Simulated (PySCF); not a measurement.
# SiBr₃Cl: NMR shieldings with heavy atoms, spin-spin couplings with heavy atoms, relativistic core levels

Programs: PySCF 2.14.0, with routines of our own; each step states its level. All values are computed. Atoms count from 0.

## Step 1: The starting structure

5 atoms, charge 0, multiplicity 1; geometry from: GFN2-xTB.

## Step 2: Geometry optimisation at PBE0-D3(BJ)/def2-SVP

What the job is given:

```
{"job": {"xc": "PBE0", "basis": "def2-SVP", "d3": "d3bj", "grid": 1, "maxiter": 30, "shake": 0.01, "kind": "geom"}, "charge": 0, "multiplicity": 1}
Cl     0.027170     0.076090     2.096460
Si    -0.003670     0.000200     0.087020
Br     1.922410    -0.675300    -0.714100
Br    -0.384050     1.965370    -0.833230
Br    -1.528280    -1.400340    -0.674040
```

Started as:

```bash
$ OMP_NUM_THREADS=2 python heavy_run.py task.json out
```

This one command runs all jobs of the session in turn.

**Question.** How long does this first job take on 2 threads of AMD EPYC 9R45, shared host, and how much memory does it need?

About 36 s, with a peak of 0.73 GiB.
